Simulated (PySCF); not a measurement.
# CH3NSn: NMR shieldings, spin-spin couplings, relativistic core levels

Aim: compute the NMR shieldings, spin-spin couplings, relativistic core levels of CH3NSn (`N#[C][SnH3]`).

Computed with PySCF 2.14.0 and routines of our own; the level stands in each step. Atoms count from 0.

### Step 1. The starting structure

6 atoms, charge 0, multiplicity 1; geometry from: GFN2-xTB.

### Step 2. Optimising the geometry at PBE0-D3(BJ)/def2-SVP

The job: settings as JSON, then the geometry in Å.

```
{"job": {"xc": "PBE0", "basis": "def2-SVP", "d3": "d3bj", "grid": 1, "maxiter": 30, "shake": 0.01, "kind": "geom"}, "charge": 0, "multiplicity": 1}
N      2.604740    -0.046570     0.059020
C      1.436670    -0.016300     0.026990
Sn    -0.663000     0.003440    -0.026620
H     -1.086600    -1.344110    -0.845890
H     -1.100850     1.384920    -0.807210
H     -1.166810    -0.011390     1.549050
```

Started as:

```
> OMP_NUM_THREADS=1 python heavy_run.py task.json out
```

One launch serves the whole session: the jobs run in the order shown.

Output:

```text
step   0  E = -308.72419718  max force = 0.028259
step   1  E = -308.72609450  max force = 0.017624
step   2  E = -308.72710046  max force = 0.003544
step   3  E = -308.72724425  max force = 0.003154
step   4  E = -308.72748766  max force = 0.001411
step   5  E = -308.72752829  max force = 0.000825
step   6  E = -308.72753755  max force = 0.000213
optimisation converged
```

Wall time 13 s (1 thread of Arm Neoverse V1, shared host); peak memory 0.3 GiB.

Relaxation path:

```tsv
step	energy from step 0 (eV)	largest force component (eV/Å)
0	0.0000	1.4531
1	-0.0516	0.9063
2	-0.0790	0.1822
3	-0.0829	0.1622
4	-0.0895	0.0726
5	-0.0906	0.0424
6	-0.0909	0.0110
```

Distances of close pairs at the start and the end, largest changes first:

```tsv
bond	before (Å)	after (Å)	change (Å)
Sn2–H3	1.633	1.703	+0.070
Sn2–H4	1.646	1.702	+0.056
Sn2–H5	1.654	1.702	+0.048
C1–Sn2	2.100	2.123	+0.023
N0–C1	1.169	1.160	-0.009
```

The final coordinates are the input of the step that follows.

```tsv
at the end point	value
point group (found at 0.08 Å tolerance)	C3v
rotational constants (GHz, main isotopes)	62.453, 2.858, 2.858
dipole moment (D)	4.16
```

### Step 3. NMR shieldings: PBE0/pcJ-1 Sn:dyall-v2z, spin–orbit

The job: settings as JSON, then the geometry in Å.

```
{"job": {"kind": "hnmr", "xc": "PBE0", "basis": {"default": "pcJ-1", "Sn": "dyall-v2z"}, "rel": "so"}, "charge": 0, "multiplicity": 1}
N      2.615262     0.169167     0.077988
C      1.458190     0.093478     0.040185
Sn    -0.659036    -0.048422    -0.029455
H     -1.004704    -1.484416    -0.876276
H     -1.200116     1.342338    -0.848407
H     -1.180344    -0.102821     1.590172
```

Method: PBE0/pcJ-1 Sn:dyall-v2z GIAO NMR shielding, X2C with spin-orbit coupling, screened-nuclear two-electron part, Gaussian nuclei, gas phase.

Output:

```text
spin-free SCF
coarse grid: 25744 points
cycle   1  E = -6270.7673688138  dE = -1.446e-01  |g| = 3.689e-01  |ddm| = 2.287e+00
cycle   2  E = -6270.6755198977  dE =  9.185e-02  |g| = 7.290e-01  |ddm| = 7.216e-01
cycle   3  E = -6270.7938857690  dE = -1.184e-01  |g| = 1.019e-01  |ddm| = 4.657e-01
cycle   4  E = -6270.7957536556  dE = -1.868e-03  |g| = 5.137e-02  |ddm| = 9.881e-02
cycle   5  E = -6270.7962129234  dE = -4.593e-04  |g| = 6.978e-03  |ddm| = 3.328e-02
cycle   6  E = -6270.7962208033  dE = -7.880e-06  |g| = 1.045e-03  |ddm| = 5.098e-03
final grid: 52360 points
cycle   7  E = -6270.7968819480  dE = -2.439e-06  |g| = 3.425e-03  |ddm| = 1.799e-03
cycle   8  E = -6270.7968794935  dE =  2.455e-06  |g| = 3.837e-03  |ddm| = 2.913e-03
cycle   9  E = -6270.7968813820  dE = -1.888e-06  |g| = 2.285e-03  |ddm| = 3.067e-03
cycle  10  E = -6270.7968824750  dE = -1.093e-06  |g| = 4.047e-04  |ddm| = 1.212e-03
cycle  11  E = -6270.7968824882  dE = -1.327e-08  |g| = 1.397e-05  |ddm| = 1.787e-04
cycle  12  E = -6270.7968824883  dE = -4.911e-11  |g| = 2.080e-06  |ddm| = 1.400e-05
converged SCF energy = -6270.7968824883
two-component SCF
cycle   1  E = -6270.1488581436  dE = -6.270e+03  |FDS-SDF| = 9.771e+01
cycle   2  E = -6271.6325832721  dE = -1.484e+00  |FDS-SDF| = 3.260e-01
cycle   3  E = -6271.6330453352  dE = -4.621e-04  |FDS-SDF| = 1.094e-02
cycle   4  E = -6271.6330498246  dE = -4.489e-06  |FDS-SDF| = 6.344e-03
cycle   5  E = -6271.6330512611  dE = -1.436e-06  |FDS-SDF| = 1.335e-03
cycle   6  E = -6271.6330513941  dE = -1.330e-07  |FDS-SDF| = 4.602e-04
cycle   7  E = -6271.6330514210  dE = -2.688e-08  |FDS-SDF| = 2.783e-04
cycle   8  E = -6271.6330514371  dE = -1.609e-08  |FDS-SDF| = 2.293e-05
converged, E = -6271.6330514371

Field gradients (au) and densities at the nuclei (bohr^-3)
atom        Vxx        Vyy        Vzz        centre      nuclear mean
  0 N      0.5350     0.5353    -1.0703        205.448        205.443
  1 C      0.1909     0.1909    -0.3818        126.287        126.285
  2 Sn    -1.2173    -1.2219     2.4392     188486.257     183406.218
  3 H     -0.0560    -0.0578     0.1138          0.389          0.389
  4 H     -0.0560    -0.0578     0.1139          0.389          0.389
  5 H     -0.0560    -0.0578     0.1138          0.389          0.389
without picture change
  2 Sn                           2.6681                    399741.073

Core orbital energies (eV)
atom   shell        mean    spread
  2 Sn 1s       -29055.540   0.000
  2 Sn 2s        -4410.649   0.000
  2 Sn 3s         -862.187   0.000
  2 Sn 4s         -141.522   0.000
  2 Sn 5s          -16.147   0.000
  2 Sn 2p1/2     -4116.729   0.000
  2 Sn 2p3/2     -3886.515   0.011
  2 Sn 3p1/2      -742.608   0.000
  2 Sn 3p3/2      -700.096   0.036
  2 Sn 4p1/2      -101.238   0.000
  2 Sn 4p3/2       -93.566   0.065
  2 Sn 3d3/2      -489.381   0.036
  2 Sn 3d5/2      -480.740   0.047
  2 Sn 4d3/2       -30.210   0.076
  2 Sn 4d5/2       -29.139   0.129

Shielding tensors (ppm)
atom      isotropic    diamagn.    paramagn.     s11        s22        s33       span
  0 N      -114.23      337.80     -452.03    -329.08    -329.04     315.43     644.51
  1 C        66.45      257.66     -191.20     -45.91     -45.90     291.18     337.10
  2 Sn     3880.05     4731.58     -851.53    3835.77    3901.50    3902.87      67.10
  3 H        25.97       26.65       -0.68      16.59      20.51      40.79      24.19
  4 H        25.97       26.65       -0.68      16.60      20.51      40.80      24.20
  5 H        25.97       26.66       -0.69      16.60      20.51      40.80      24.20
```

Run time: 70 s. Hardware: 1 thread of Arm Neoverse V1, shared host; peak memory 1 GiB.

Key values:

```tsv
quantity	value
energy from spin-orbit coupling	-0.8362 Eh
```

### Step 4. Spin-spin couplings: PBE0/pcJ-1 Sn:dyall-v2z, spin–orbit

The job: settings as JSON, then the geometry in Å.

```
{"job": {"kind": "hj", "xc": "PBE0", "basis": {"default": "pcJ-1", "Sn": "dyall-v2z"}, "rel": "so", "atoms": [2]}, "charge": 0, "multiplicity": 1}
N      2.615262     0.169167     0.077988
C      1.458190     0.093478     0.040185
Sn    -0.659036    -0.048422    -0.029455
H     -1.004704    -1.484416    -0.876276
H     -1.200116     1.342338    -0.848407
H     -1.180344    -0.102821     1.590172
```

Method: PBE0/pcJ-1 Sn:dyall-v2z indirect spin-spin coupling, X2C with spin-orbit coupling, screened-nuclear two-electron part, Gaussian nuclei, gas phase.

Output:

```text
spin-free SCF
coarse grid: 25744 points
cycle   1  E = -6270.7673688138  dE = -1.446e-01  |g| = 3.689e-01  |ddm| = 2.287e+00
cycle   2  E = -6270.6755198977  dE =  9.185e-02  |g| = 7.290e-01  |ddm| = 7.216e-01
cycle   3  E = -6270.7938857690  dE = -1.184e-01  |g| = 1.019e-01  |ddm| = 4.657e-01
cycle   4  E = -6270.7957536556  dE = -1.868e-03  |g| = 5.137e-02  |ddm| = 9.881e-02
cycle   5  E = -6270.7962129234  dE = -4.593e-04  |g| = 6.978e-03  |ddm| = 3.328e-02
cycle   6  E = -6270.7962208033  dE = -7.880e-06  |g| = 1.045e-03  |ddm| = 5.098e-03
final grid: 52360 points
cycle   7  E = -6270.7968819480  dE = -2.439e-06  |g| = 3.425e-03  |ddm| = 1.799e-03
cycle   8  E = -6270.7968794935  dE =  2.455e-06  |g| = 3.837e-03  |ddm| = 2.913e-03
cycle   9  E = -6270.7968813820  dE = -1.888e-06  |g| = 2.285e-03  |ddm| = 3.067e-03
cycle  10  E = -6270.7968824750  dE = -1.093e-06  |g| = 4.047e-04  |ddm| = 1.212e-03
cycle  11  E = -6270.7968824882  dE = -1.327e-08  |g| = 1.397e-05  |ddm| = 1.787e-04
cycle  12  E = -6270.7968824883  dE = -4.911e-11  |g| = 2.080e-06  |ddm| = 1.400e-05
converged SCF energy = -6270.7968824883
two-component SCF
cycle   1  E = -6270.1488581436  dE = -6.270e+03  |FDS-SDF| = 9.771e+01
cycle   2  E = -6271.6325832721  dE = -1.484e+00  |FDS-SDF| = 3.260e-01
cycle   3  E = -6271.6330453352  dE = -4.621e-04  |FDS-SDF| = 1.094e-02
cycle   4  E = -6271.6330498246  dE = -4.489e-06  |FDS-SDF| = 6.344e-03
cycle   5  E = -6271.6330512611  dE = -1.436e-06  |FDS-SDF| = 1.335e-03
cycle   6  E = -6271.6330513941  dE = -1.330e-07  |FDS-SDF| = 4.602e-04
cycle   7  E = -6271.6330514210  dE = -2.688e-08  |FDS-SDF| = 2.783e-04
cycle   8  E = -6271.6330514371  dE = -1.609e-08  |FDS-SDF| = 2.293e-05
converged, E = -6271.6330514371

Indirect spin-spin couplings
  i        j     bonds      J/Hz   K/1e19 T2/J   anisotropy/Hz
  2 119Sn   0  15N    2      -32.93      -72.09        57.9
  2 119Sn   1  13C    1     -287.89      254.13      -595.2
  2 119Sn   3   1H    1    -2244.68      498.34      -537.0
  2 119Sn   4   1H    1    -2250.77      499.69      -536.1
  2 119Sn   5   1H    1    -2247.37      498.93      -536.5
```

Run time: 55 s. Hardware: 1 thread of Arm Neoverse V1, shared host; peak memory 0.8 GiB.

Key values:

```tsv
quantity	value
energy from spin-orbit coupling	-0.8362 Eh
```

### Step 5. Relativistic core levels: PBE0/pcJ-1 Sn:dyall-v2z, spin–orbit

The job: settings as JSON, then the geometry in Å.

```
{"job": {"kind": "hxps", "xc": "PBE0", "basis": {"default": "pcJ-1", "Sn": "dyall-v2z"}, "rel": "so", "holes": [[2, "3d"]]}, "charge": 0, "multiplicity": 1}
N      2.615262     0.169167     0.077988
C      1.458190     0.093478     0.040185
Sn    -0.659036    -0.048422    -0.029455
H     -1.004704    -1.484416    -0.876276
H     -1.200116     1.342338    -0.848407
H     -1.180344    -0.102821     1.590172
```

Level: PBE0/pcJ-1 Sn:dyall-v2z core ionisation, delta-SCF with one localised hole, X2C with spin-orbit coupling, screened-nuclear two-electron part, Gaussian nuclei, gas phase.

Output:

```text
spin-free SCF
coarse grid: 25744 points
cycle   1  E = -6270.7673688138  dE = -1.446e-01  |g| = 3.689e-01  |ddm| = 2.287e+00
cycle   2  E = -6270.6755198977  dE =  9.185e-02  |g| = 7.290e-01  |ddm| = 7.216e-01
cycle   3  E = -6270.7938857690  dE = -1.184e-01  |g| = 1.019e-01  |ddm| = 4.657e-01
cycle   4  E = -6270.7957536556  dE = -1.868e-03  |g| = 5.137e-02  |ddm| = 9.881e-02
cycle   5  E = -6270.7962129234  dE = -4.593e-04  |g| = 6.978e-03  |ddm| = 3.328e-02
cycle   6  E = -6270.7962208033  dE = -7.880e-06  |g| = 1.045e-03  |ddm| = 5.098e-03
final grid: 52360 points
cycle   7  E = -6270.7968819480  dE = -2.439e-06  |g| = 3.425e-03  |ddm| = 1.799e-03
cycle   8  E = -6270.7968794935  dE =  2.455e-06  |g| = 3.837e-03  |ddm| = 2.913e-03
cycle   9  E = -6270.7968813820  dE = -1.888e-06  |g| = 2.285e-03  |ddm| = 3.067e-03
cycle  10  E = -6270.7968824750  dE = -1.093e-06  |g| = 4.047e-04  |ddm| = 1.212e-03
cycle  11  E = -6270.7968824882  dE = -1.327e-08  |g| = 1.397e-05  |ddm| = 1.787e-04
cycle  12  E = -6270.7968824883  dE = -4.911e-11  |g| = 2.080e-06  |ddm| = 1.400e-05
converged SCF energy = -6270.7968824883
two-component SCF
cycle   1  E = -6270.1488581436  dE = -6.270e+03  |FDS-SDF| = 9.771e+01
cycle   2  E = -6271.6325832721  dE = -1.484e+00  |FDS-SDF| = 3.260e-01
cycle   3  E = -6271.6330453352  dE = -4.621e-04  |FDS-SDF| = 1.094e-02
cycle   4  E = -6271.6330498246  dE = -4.489e-06  |FDS-SDF| = 6.344e-03
cycle   5  E = -6271.6330512611  dE = -1.436e-06  |FDS-SDF| = 1.335e-03
cycle   6  E = -6271.6330513941  dE = -1.330e-07  |FDS-SDF| = 4.602e-04
cycle   7  E = -6271.6330514210  dE = -2.688e-08  |FDS-SDF| = 2.783e-04
cycle   8  E = -6271.6330514371  dE = -1.609e-08  |FDS-SDF| = 2.293e-05
converged, E = -6271.6330514371

Field gradients (au) and densities at the nuclei (bohr^-3)
atom        Vxx        Vyy        Vzz        centre      nuclear mean
  0 N      0.5350     0.5353    -1.0703        205.448        205.443
  1 C      0.1909     0.1909    -0.3818        126.287        126.285
  2 Sn    -1.2173    -1.2219     2.4392     188486.257     183406.218
  3 H     -0.0560    -0.0578     0.1138          0.389          0.389
  4 H     -0.0560    -0.0578     0.1139          0.389          0.389
  5 H     -0.0560    -0.0578     0.1138          0.389          0.389
without picture change
  2 Sn                           2.6681                    399741.073

Core orbital energies (eV)
atom   shell        mean    spread
  2 Sn 1s       -29055.540   0.000
  2 Sn 2s        -4410.649   0.000
  2 Sn 3s         -862.187   0.000
  2 Sn 4s         -141.522   0.000
  2 Sn 5s          -16.147   0.000
  2 Sn 2p1/2     -4116.729   0.000
  2 Sn 2p3/2     -3886.515   0.011
  2 Sn 3p1/2      -742.608   0.000
  2 Sn 3p3/2      -700.096   0.036
  2 Sn 4p1/2      -101.238   0.000
  2 Sn 4p3/2       -93.566   0.065
  2 Sn 3d3/2      -489.381   0.036
  2 Sn 3d5/2      -480.740   0.047
  2 Sn 4d3/2       -30.210   0.076
  2 Sn 4d5/2       -29.139   0.129

hole in 3d5/2 of atom 2
cycle   1  E = -6252.9036128040  dE = -6.253e+03  |FDS-SDF| = 4.387e+00
cycle   2  E = -6253.0113943269  dE = -1.078e-01  |FDS-SDF| = 3.579e+00
cycle   3  E = -6253.5396803088  dE = -5.283e-01  |FDS-SDF| = 3.708e-01
cycle   4  E = -6253.5399409269  dE = -2.606e-04  |FDS-SDF| = 3.536e-01
cycle   5  E = -6253.5662122238  dE = -2.627e-02  |FDS-SDF| = 3.875e-02
cycle   6  E = -6253.5664641884  dE = -2.520e-04  |FDS-SDF| = 5.902e-03
cycle   7  E = -6253.5664737207  dE = -9.532e-06  |FDS-SDF| = 1.125e-03
cycle   8  E = -6253.5664739978  dE = -2.770e-07  |FDS-SDF| = 1.659e-04
cycle   9  E = -6253.5664740128  dE = -1.501e-08  |FDS-SDF| = 3.237e-05
converged, E = -6253.5664740128

Core binding energies (eV)
atom   line    delta-SCF   -orbital   splitting
  2 Sn 3d5/2     491.604     480.74     8.641
```

Wall time 39 s (1 thread of Arm Neoverse V1, shared host); peak memory 0.89 GiB.

From this job:

```tsv
quantity	value
energy from spin-orbit coupling	-0.8362 Eh
```

[end of part 1 of 2]
